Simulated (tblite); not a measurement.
# NbHClO2F (SMILES [O]=[Nb]([OH])([F])[Cl]) at IPEA1-xTB

Aim: the vertical ionisation energy of NbHClO2F at IPEA1-xTB, from 2 runs. 

The results are computed with tblite 0.8.0.

6 further runs of the same task are left out: 6 set aside as unsound or not needed.

**1. The molecule**

NbHClO2F has 6 atoms, charge 0, and is taken as a singlet. SMILES: `[O]=[Nb]([OH])([F])[Cl]`. The coordinates come from a PBE0-D4/def2-TZVP relaxation. This is one conformer, not always the lowest.

Bond lengths: O1–Nb2 1.684 Å, Nb2–O3 1.874 Å, Nb2–F4 1.863 Å, Nb2–Cl5 2.296 Å, O3–H6 0.960 Å. Angles: O1–Nb2–O3 107.7°, O1–Nb2–F4 108.3°, O1–Nb2–Cl5 108.5°, O3–Nb2–F4 110.4°, O3–Nb2–Cl5 110.2°, F4–Nb2–Cl5 111.7°, Nb2–O3–H6 130.4°.

**2. Energy and gradient at IPEA1-xTB**

Contents of calc.py:

```python
import json
import numpy as np
from tblite.interface import Calculator
from tblite.interface import symbols_to_numbers

geometry = """
O     -1.513100    -0.185700     0.894700
Nb    -0.314600     0.041800    -0.266600
O      1.329400    -0.397000     0.519100
F     -0.669600    -1.089900    -1.703400
Cl    -0.326400     2.247900    -0.902100
H      1.536200    -0.681100     1.412100
"""
lines = [l.split() for l in geometry.strip().splitlines()]
symbols = [l[0] for l in lines]
numbers = np.array(symbols_to_numbers(symbols))
positions = np.array([l[1:4] for l in lines], float) / 0.52917721

calculator = Calculator("IPEA1-xTB", numbers, positions, charge=0, uhf=0)
calculator.set("accuracy", 0.1)
calculator.add("spin-polarization", 1.0)
sp = calculator.singlepoint()

print(f"E(total): {sp.get('energy') * 27.211386:.8f} eV")
eps = np.atleast_2d(sp.get("orbital-energies")) * 27.211386
occ = np.atleast_2d(sp.get("orbital-occupations"))
filled = occ.sum(axis=0) if eps.shape[0] == 1 else occ[0]
homo = np.nonzero(filled > 0.5)[0].max()
print("  MO   occupation   energy/eV")
for i in range(max(0, homo - 4), min(eps.shape[1], homo + 5)):
    print(f"{i + 1:4d} {filled[i]:10.4f} {eps[0, i]:12.4f}")
mu = sp.get("dipole") * 2.541746
print(f"Dipole moment: {np.linalg.norm(mu):.4f} D, components " + " ".join(f"{c:.4f}" for c in mu))
q = sp.get("charges")
g = sp.get("gradient")
print("atom     charge      dE/dx        dE/dy        dE/dz   (Eh/bohr)")
for i, s in enumerate(symbols):
    print(f"{s:<2}{i + 1:<3} {q[i]:9.4f} {g[i, 0]:12.7f} {g[i, 1]:12.7f} {g[i, 2]:12.7f}")
print(f"gradient norm {np.linalg.norm(g):.6f} Eh/bohr")
out = {k: np.asarray(sp.get(k)).tolist() for k in ("energy", "gradient", "charges", "dipole", "orbital-energies", "orbital-occupations")}
out.update(symbols=symbols, positions=(positions * 0.529177210903).tolist())
json.dump(out, open("results.json", "w"))
```

Run with:

```
$ python calc.py
```

Standard output:

```text
------------------------------------------------------------
  cycle        total energy    energy error   density error
------------------------------------------------------------
      1     -20.00698925519  -2.0070565E+01   7.0930969E-01
      2     -19.08027910876   9.2671015E-01   1.1902640E+00
      3     -20.97165777968  -1.8913787E+00   4.1084044E-01
      4     -21.71346404187  -7.4180626E-01   8.3022118E-02
      5     -21.71184174425   1.6222976E-03   5.2345048E-02
      6     -21.72774895190  -1.5907208E-02   1.5922036E-02
      7     -21.72961655529  -1.8676034E-03   1.2865728E-02
      8     -21.73002298671  -4.0643142E-04   9.2263511E-03
      9     -21.73044683815  -4.2385144E-04   2.0889346E-03
     10     -21.73045036021  -3.5220573E-06   1.4488348E-03
     11     -21.73046276352  -1.2403309E-05   7.3076814E-05
     12     -21.73046279501  -3.1491716E-08   2.0842073E-05
     13     -21.73046279656  -1.5498749E-09   1.1385955E-05
     14     -21.73046279732  -7.5729290E-10   1.9025316E-06
------------------------------------------------------------

 total:                                   0.019 sec
E(total): -591.31601114 eV
  MO   occupation   energy/eV
  12     1.0000     -14.2498
  13     1.0000     -14.0919
  14     1.0000     -13.9048
  15     1.0000     -13.8066
  16     1.0000     -13.6221
  17     0.0000      -9.3648
  18     0.0000      -8.7406
  19     0.0000      -7.6126
  20     0.0000      -7.4366
Dipole moment: 4.3461 D, components 4.1646 -0.8447 0.9120
atom     charge      dE/dx        dE/dy        dE/dz   (Eh/bohr)
O 1     -0.3440    0.0045322    0.0000324   -0.0049051
Nb2      0.8723   -0.0285264   -0.0155347    0.0232818
O 3     -0.3268    0.0454845   -0.0086844    0.0066106
F 4     -0.3047   -0.0062838   -0.0165497   -0.0173424
Cl5     -0.1513   -0.0003107    0.0379845   -0.0088408
H 6      0.2546   -0.0148959    0.0027520    0.0011958
gradient norm 0.078713 Eh/bohr
```

Wall time 0.4 s (1 thread of Intel Xeon at 2.70GHz, shared host).

**3. The doublet cation at the same level**

Contents of molecule.xyz:

```xyz
6

O     -1.513100    -0.185700     0.894700
Nb    -0.314600     0.041800    -0.266600
O      1.329400    -0.397000     0.519100
F     -0.669600    -1.089900    -1.703400
Cl    -0.326400     2.247900    -0.902100
H      1.536200    -0.681100     1.412100
```

Contents of script.py:

```python
import json
import numpy as np
from ase.io import read
from tblite.ase import TBLite
from ase.units import Debye

system = read("molecule.xyz")
start = system.get_positions()

system.calc = TBLite(
    method="IPEA1-xTB",
    charge=1,
    multiplicity=2,
    accuracy=0.1,
    spin_polarization=1.0,
    verbosity=0,
)
print(f"E: {system.get_potential_energy():.6f} eV")
print(f"Dipole: {np.linalg.norm(system.get_dipole_moment()) / Debye:.4f} D")
print("Charges:", np.round(system.get_charges(), 4))
print("Forces (eV/angstrom):")
for a, F in zip(system, system.get_forces()):
    print(f"{a.symbol:<2} {F[0]:11.6f} {F[1]:11.6f} {F[2]:11.6f}")
json.dump(dict(energy=system.get_potential_energy(), forces=system.get_forces().tolist(), dipole=system.get_dipole_moment().tolist(), charges=system.get_charges().tolist(),
               symbols=system.get_chemical_symbols(), start=start.tolist(), final=system.positions.tolist()), open("results.json", "w"))
```

Run with:

```
$ python script.py
```

Standard output:

```text
E: -575.164455 eV
Dipole: 3.5121 D
Charges: [-0.186   1.1084 -0.2509 -0.2007  0.2181  0.3112]
Forces (eV/angstrom):
O    -0.332141   -0.057770    0.466749
Nb    1.843690   -0.140252   -1.468450
O    -2.947883    0.560225   -0.512097
F     0.435813    1.132769    1.208557
Cl    0.033819   -1.304865    0.247692
H     0.966701   -0.190106    0.057550
```

Wall time 1.5 s (1 thread of Intel Xeon at 2.70GHz, shared host).

**4. Summary of results**

At IPEA1-xTB:

| quantity | value |
| --- | --- |
| singlet NbHClO2F: total energy | -21.73046 Eh |
| singlet NbHClO2F: dipole moment | 4.35 D |
| singlet NbHClO2F: HOMO energy | -13.62 eV |
| singlet NbHClO2F: LUMO energy | -9.36 eV |
| singlet NbHClO2F: HOMO–LUMO gap | 4.26 eV |
| singlet NbHClO2F: largest force on an atom | 2.405 eV/Å |
| doublet cation: total energy | -21.13690 Eh |
| doublet cation: largest force on an atom | 3.044 eV/Å |
| vertical ionisation energy (to the doublet cation) | 16.152 eV |

**Reading.** The vertical ionisation energy comes to 16.15 eV (1558 kJ/mol). The largest force (singlet NbHClO2F) is 2.41 eV/Å: the shape isn't a stationary point for this species at this level. No empirical shift is applied, and without it xTB methods put this difference several eV too high. Mulliken charges (singlet NbHClO2F) run from -0.34 on O1 to +0.87 on Nb2.
